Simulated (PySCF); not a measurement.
# M06-2X/cc-pVDZ (density fitting with def2-universal-jkfit) run of C8H6BF3Se (SMILES CC#CB1C=CC=C(C(F)(F)F)[Se]1)

Aim: the vertical singlet–triplet gap of C8H6BF3Se at M06-2X/cc-pVDZ (density fitting with def2-universal-jkfit), from 2 runs. 

The results are computed with PySCF 2.14.0.

2 further runs of the same task are left out: 2 set aside as unsound or not needed.

## Step 1: The structure to begin with

C8H6BF3Se: 19 atoms, total charge 0, spin state singlet. As SMILES, `CC#CB1C=CC=C(C(F)(F)F)[Se]1`. The shape comes from GFN2-xTB, which is rough for such elements, and wasn't checked as a minimum.

Some bond lengths: C1–C2 1.443 Å, C2–C3 1.209 Å, C3–B4 1.501 Å, B4–C5 1.523 Å, C5–C6 1.360 Å, C6–C7 1.419 Å, C7–C8 1.357 Å, C8–C9 1.497 Å, C9–F10 1.342 Å, C9–F11 1.348 Å, C9–F12 1.342 Å, B4–Se13 1.927 Å, C8–Se13 1.864 Å, C1–H14 1.090 Å, C1–H15 1.090 Å, C1–H16 1.090 Å. Some angles: C1–C2–C3 179.8°, C2–C3–B4 179.1°, C3–B4–C5 122.2°, C3–B4–Se13 118.5°, C5–B4–Se13 119.3°, B4–C5–C6 125.5°, C5–C6–C7 125.0°, C6–C7–C8 125.4°, C7–C8–C9 118.9°, C7–C8–Se13 126.5°.

## Step 2: A single-point energy at M06-2X/cc-pVDZ (density fitting with def2-universal-jkfit)

File job.py:

```python
# CC#CB1C=CC=C(C(F)(F)F)[Se]1
from pyscf import gto, dft

mol = gto.Mole()
mol.atom = '''
C   -4.691370   0.539980   0.007390
C   -3.265670   0.318170  -0.005360
C   -2.071410   0.132400  -0.011400
B   -0.592080  -0.120970  -0.016380
C   -0.009070  -1.527790  -0.007130
C    1.316260  -1.833670  -0.003080
C    2.371230  -0.884390  -0.009600
C    2.215590   0.463920  -0.031270
C    3.433200   1.334320   0.000980
F    4.453100   0.840000  -0.718430
F    3.908390   1.497310   1.251970
F    3.194080   2.567540  -0.470330
Se   0.600050   1.392940  -0.033100
H   -4.930800   1.477850  -0.493630
H   -5.044170   0.591640   1.037610
H   -5.204180  -0.277700  -0.499210
H   -0.692390  -2.369090  -0.000920
H    1.626540  -2.871230   0.006930
H    3.382720  -1.271230  -0.005040
'''
mol.basis = 'cc-pvdz'
mol.spin = 0
mol.verbose = 3
mol.max_memory = 9920
mol.build()

myscf = dft.RKS(mol, xc='m06-2x')
myscf = myscf.density_fit(auxbasis='def2-universal-jkfit')
myscf.grids.level = 4
myscf.conv_tol = 1e-10
myscf.kernel()
if not myscf.converged:
    myscf = myscf.newton().run(myscf.mo_coeff, myscf.mo_occ)

energy = myscf.e_tot
print('Final energy', energy)
```

The run is started by

```bash
$ OMP_NUM_THREADS=8 python job.py
```

The log of the run:

```text
converged SCF energy = -3034.19795573836
Final energy -3034.19795573836
```

Run time: 29 s. Hardware: 8 threads of Intel Xeon Platinum 8559C (Emerald Rapids), shared host; peak memory 1.1 GiB.

## Step 3: The triplet

Changes to job.py since step 2:

```diff
@@ -1,6 +1,5 @@
-# CC#CB1C=CC=C(C(F)(F)F)[Se]1
 from pyscf import gto, dft
 
-mol = gto.Mole()
-mol.atom = '''
+system = gto.Mole()
+system.atom = '''
 C   -4.691370   0.539980   0.007390
@@ -25,9 +24,10 @@
 '''
-mol.basis = 'cc-pvdz'
-mol.spin = 0
-mol.verbose = 3
-mol.max_memory = 9920
-mol.build()
+system.max_memory = 9920
+system.basis = 'cc-pvdz'
+system.spin = 2
+system.verbose = 3
+system.build()
 
-myscf = dft.RKS(mol, xc='m06-2x')
+myscf = dft.UKS(system)
+myscf.xc = 'm06-2x'
 myscf = myscf.density_fit(auxbasis='def2-universal-jkfit')
@@ -39,3 +39,3 @@
 
-energy = myscf.e_tot
-print('Final energy', energy)
+etot = myscf.e_tot
+print('E(%s) = %.9f' % ('M06-2X', etot))
```

The run is started by

```bash
$ OMP_NUM_THREADS=8 python job.py
```

The log of the run:

```text
WARN: HOMO -0.120203807840351 >= LUMO -0.268964809427412

WARN: HOMO -0.172257311033234 >= LUMO -0.178228771762947

WARN: HOMO -0.167569948586656 >= LUMO -0.168115415146316

converged SCF energy = -3034.08489788165  <S^2> = 2.0072964  2S+1 = 3.0048603
E(M06-2X) = -3034.084897882
```

It took 90 s on 8 threads of Intel Xeon Platinum 8559C (Emerald Rapids), shared host; peak memory 1.2 GiB.

## Step 4: What came out

Level: M06-2X/cc-pVDZ (density fitting with def2-universal-jkfit).

| quantity | value |
| --- | --- |
| singlet: total energy | -3034.19796 Eh |
| singlet: dipole moment | 3.41 D |
| singlet: HOMO energy | -7.93 eV |
| singlet: LUMO energy | -1.50 eV |
| singlet: HOMO–LUMO gap | 6.42 eV |
| triplet: total energy | -3034.08490 Eh |
| triplet: dipole moment | 4.32 D |
| triplet: HOMO energy (highest over α and β) | -4.99 eV |
| triplet: LUMO energy (lowest over α and β) | -4.38 eV |
| triplet: ⟨S²⟩ | 2.007 |
| vertical energy of the triplet above the singlet | 3.076 eV |

At this shape the triplet lies 3.08 eV (297 kJ/mol) above the singlet. Mulliken charges (singlet) run from -0.37 on C8 to +0.60 on C9. Mulliken charges (triplet) run from -0.39 on C8 to +0.59 on C9; they depend strongly on the basis.
